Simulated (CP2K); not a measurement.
**CH6N2Si (SMILES [H]/N=C/[SiH2]N): PM6**

What is the vertical ionisation energy of CH6N2Si at PM6? 

The calculation is run with CP2K 2026.2.

1 further run of the same task is left out (it didn't finish).

## (1) The structure to begin with

The species is CH6N2Si (10 atoms), meant as a singlet with charge 0. SMILES: `[H]/N=C/[SiH2]N`. The coordinates come from a GFN2-xTB relaxation. This is one conformer, not always the lowest.

Bond lengths: N1–C2 1.259 Å, C2–Si3 1.907 Å, Si3–N4 1.720 Å, N1–H5 1.022 Å, C2–H6 1.103 Å, Si3–H7 1.464 Å, Si3–H8 1.464 Å, N4–H9 1.008 Å, N4–H10 1.009 Å. Some angles: N1–C2–Si3 119.2°, C2–Si3–N4 115.2°, N1–C2–H6 122.4°, Si3–C2–H6 118.5°, C2–N1–H5 116.2°, C2–Si3–H7 107.3°, C2–Si3–H8 107.7°, N4–Si3–H7 106.9°, N4–Si3–H8 107.0°, Si3–N4–H9 117.3°.

## (2) Energy and gradient at PM6

The input, molecule.xyz:

```xyz
10

N     -0.320540     0.343010    -1.781100
C     -0.960640    -0.172540    -0.827430
Si    -0.132790    -0.300240     0.885420
N      1.463940     0.332650     0.977520
H     -0.807330     0.390430    -2.678650
H     -1.988850    -0.552980    -0.944180
H     -0.046920    -1.722870     1.221680
H     -0.950050     0.461920     1.831720
H      2.170690    -0.112260     0.412240
H      1.572510     1.332890     0.902770
```

The input, qs.inp:

```
&GLOBAL
   PROJECT qs
   RUN_TYPE ENERGY_FORCE
   PRINT_LEVEL MEDIUM
&END GLOBAL

&FORCE_EVAL
   METHOD Quickstep
   &DFT
      ! Quickstep
      &QS
         METHOD PM6
         EPS_DEFAULT 1.0E-10
         &SE
            &COULOMB
               CUTOFF [angstrom] 50
               RC_RANGE [angstrom] 0
            &END COULOMB
            &EXCHANGE
               CUTOFF [angstrom] 50
               RC_RANGE [angstrom] 0
            &END EXCHANGE
         &END SE
      &END QS
      &POISSON
         PERIODIC NONE
         POISSON_SOLVER ANALYTIC
      &END POISSON
      ! SCF settings
      &SCF
         SCF_GUESS ATOMIC
         EPS_SCF 1.0E-06
         MAX_SCF 100
         ADDED_MOS 4
         &DIAGONALIZATION
            ALGORITHM STANDARD
         &END DIAGONALIZATION
         &MIXING
            METHOD DIRECT_P_MIXING
            ALPHA 0.4
         &END MIXING
      &END SCF
      ! extra output
      &PRINT
         &MOMENTS
            PERIODIC F
            REFERENCE COM
            MAX_MOMENT 1
         &END MOMENTS
         &MO ON
            ENERGIES T
            OCCUPATION_NUMBERS T
            NDIGITS 6
            &EACH
               QS_SCF 0
            &END EACH
            ADD_LAST NUMERIC
         &END MO
         &HIRSHFELD OFF
         &END HIRSHFELD
      &END PRINT
   &END DFT
   &SUBSYS
      ! vacuum box
      &CELL
         ABC 20.2 19.1 20.5
         PERIODIC NONE
      &END CELL
      &TOPOLOGY
         COORD_FILE_NAME molecule.xyz
         COORD_FILE_FORMAT XYZ
         &CENTER_COORDINATES
         &END CENTER_COORDINATES
      &END TOPOLOGY
   &END SUBSYS
   ! extra output
   &PRINT
      &FORCES ON
      &END FORCES
   &END PRINT
&END FORCE_EVAL
```

Command:

```
$ OMP_NUM_THREADS=1 cp2k.psmp -i qs.inp > qs.out 2>&1
```

Output, cut to the lines that bear on the results:

```text
CP2K| version string:                                       CP2K version 2026.2
[...]
 GLOBAL| Method name                                                        CP2K
[...]
 GLOBAL| Run type                                                   ENERGY_FORCE
[...]
                             - Atoms:                                         10
[...]
                             - Spherical basis functions:                     27
[...]
 Number of electrons:                                                         24
[...]
     1 P_Mix/Diag. 0.40E+00    0.0     0.82482452       -16.8483852475 -1.68E+01
[...]
    18 DIIS/Diag.  0.14E-06    0.0     0.00000019       -23.3686136540 -2.24E-12
  *** SCF run converged in    18 steps ***
  Core-core repulsion energy [eV]:                           1353.25339286646727
  Core Hamiltonian energy [eV]:                             -1013.07145692505537
  Two-electron integral energy [eV]:                        -1952.14850455234659
  Electronic energy [eV]:                                   -1989.14570920122856
  Total energy [eV]:                                         -635.89231633476163
  Atomic reference energy [eV]:                               636.48163563451055
  Heat of formation [kcal/mol]:                                13.59002697685807
[...]
 SE_DIPOLE| Moment [Debye]          0.83041675       0.05063446       0.66267855
 SE_DIPOLE| Derivative [a.u.]       0.00000000       0.00000000       0.00000000
 ENERGY| Total FORCE_EVAL ( QS ) energy [hartree]            -23.368613654007632
 FORCES| Atomic forces [hartree/bohr]
 FORCES|   Atom     x               y               z               |f|
 FORCES|      1  2.25681715E-02  1.91029177E-02 -3.72799685E-02   4.75819281E-02
 FORCES|      2 -1.47408142E-02 -1.64337875E-02  4.05292613E-02   4.61517279E-02
 FORCES|      3 -1.25662400E-02 -6.59241597E-03  1.91124800E-03   1.43186314E-02
 FORCES|      4 -3.76642634E-03  3.51764588E-03 -1.28933103E-02   1.38851449E-02
 FORCES|      5  3.02213826E-03  2.45786892E-03 -4.77669176E-03   6.16370209E-03
 FORCES|      6 -6.50000457E-03 -4.46055206E-03  6.46079410E-03   1.01925681E-02
 FORCES|      7 -2.22885593E-03 -4.23075279E-04 -6.27607692E-04   2.35386552E-03
 FORCES|      8 -1.92416522E-03 -8.13782296E-04 -7.50335835E-04   2.21983271E-03
 FORCES|      9  9.54810438E-03 -1.44017710E-03  2.60190660E-03   1.00005163E-02
 FORCES|     10  6.58809216E-03  5.08535763E-03  4.82470407E-03   9.61985395E-03
 FORCES| Sum     5.75928194E-16  4.57966998E-16  6.93889390E-18
 FORCES| Total atomic force                                       7.35849987E-16
[...]
```

It took 0.42 s on 1 thread of Arm Neoverse N1, shared host; peak memory 0.14 GiB.

## (3) The doublet cation at the same level

molecule.xyz is that of step 2.

The input, mol.inp:

```
&GLOBAL
  PROJECT mol
  RUN_TYPE ENERGY_FORCE
  PRINT_LEVEL MEDIUM
&END GLOBAL

&FORCE_EVAL
  METHOD QS
  &DFT
    CHARGE 1
    MULTIPLICITY 2
    SPIN_POLARIZED T
    # Quickstep
    &QS
      METHOD PM6
      EPS_DEFAULT 1.0E-10
      &SE
        &COULOMB
          CUTOFF [angstrom] 50
          RC_RANGE [angstrom] 0
        &END COULOMB
        &EXCHANGE
          CUTOFF [angstrom] 50
          RC_RANGE [angstrom] 0
        &END EXCHANGE
      &END SE
    &END QS
    &POISSON
      PERIODIC NONE
      POISSON_SOLVER ANALYTIC
    &END POISSON
    # SCF settings
    &SCF
      SCF_GUESS ATOMIC
      EPS_SCF 1.0E-06
      MAX_SCF 80
      ADDED_MOS 8
      &DIAGONALIZATION
        ALGORITHM STANDARD
      &END DIAGONALIZATION
      &MIXING
        METHOD DIRECT_P_MIXING
        ALPHA 0.4
      &END MIXING
    &END SCF
    &PRINT
      &MOMENTS
        PERIODIC F
        REFERENCE COM
        MAX_MOMENT 1
      &END MOMENTS
      &MO ON
        ENERGIES T
        OCCUPATION_NUMBERS T
        NDIGITS 6
        &EACH
          QS_SCF 0
        &END EACH
        ADD_LAST NUMERIC
      &END MO
      &HIRSHFELD OFF
      &END HIRSHFELD
    &END PRINT
  &END DFT
  # atoms, cell and kinds
  &SUBSYS
    # box in angstrom
    &CELL
      ABC [angstrom] 20.2 19.1 20.5
      PERIODIC NONE
    &END CELL
    &TOPOLOGY
      COORD_FILE_NAME molecule.xyz
      COORD_FILE_FORMAT XYZ
      &CENTER_COORDINATES
      &END CENTER_COORDINATES
    &END TOPOLOGY
  &END SUBSYS
  # extra output
  &PRINT
    &FORCES ON
    &END FORCES
  &END PRINT
&END FORCE_EVAL
```

Command:

```
$ OMP_NUM_THREADS=1 cp2k.psmp mol.inp > mol.out
```

Output, cut to the lines that bear on the results:

```text
CP2K| version string:                                       CP2K version 2026.2
[...]
 GLOBAL| Method name                                                        CP2K
[...]
 GLOBAL| Run type                                                   ENERGY_FORCE
[...]
                             - Atoms:                                         10
[...]
                             - Spherical basis functions:                     27
[...]
 Number of electrons:                                                         12
[...]
     1 P_Mix/Diag. 0.40E+00    0.0     0.40913465       -16.5276386624 -1.65E+01
[...]
    25 DIIS/Diag.  0.82E-07    0.0     0.00000057       -23.0437543148 -3.79E-12
  *** SCF run converged in    25 steps ***
  Core-core repulsion energy [eV]:                           1353.25339286646727
  Core Hamiltonian energy [eV]:                              -980.98579948897464
  Two-electron integral energy [eV]:                        -1998.64007506970734
  Electronic energy [eV]:                                   -1980.30583702382819
  Total energy [eV]:                                         -627.05244415736115
  Atomic reference energy [eV]:                               636.48163563451055
  Heat of formation [kcal/mol]:                               217.44233830285543
[...]
 SE_DIPOLE| Moment [Debye]          2.90536119      -0.47802232       5.75734535
 SE_DIPOLE| Derivative [a.u.]       0.00000000       0.00000000       0.00000000
 ENERGY| Total FORCE_EVAL ( QS ) energy [hartree]            -23.043754314843177
[...]
```

Run time: 0.46 s. Hardware: 1 thread of Arm Neoverse N1, shared host; peak memory 0.14 GiB.

## (4) Results

Level: PM6.

| quantity | value |
| --- | --- |
| singlet CH6N2Si: total energy | -23.36861 Eh |
| singlet CH6N2Si: dipole moment | 1.06 D |
| singlet CH6N2Si: HOMO energy | -9.30 eV |
| singlet CH6N2Si: LUMO energy | 0.22 eV |
| singlet CH6N2Si: HOMO–LUMO gap | 9.53 eV |
| singlet CH6N2Si: heat of formation at this unrelaxed shape | 13.6 kcal/mol |
| singlet CH6N2Si: largest force on an atom | 2.447 eV/Å |
| doublet cation: total energy | -23.04375 Eh |
| doublet cation: HOMO energy (highest over α and β) | -14.78 eV |
| doublet cation: LUMO energy (lowest over α and β) | -8.36 eV |
| doublet cation: heat of formation at this unrelaxed shape | 217.4 kcal/mol |
| doublet cation: largest force on an atom | 3.784 eV/Å |
| vertical ionisation energy (to the doublet cation) | 8.840 eV |

**Reading.** The vertical ionisation energy comes to 8.84 eV (853 kJ/mol). The largest force (singlet CH6N2Si) is 2.45 eV/Å: the shape isn't a stationary point for this species at this level.
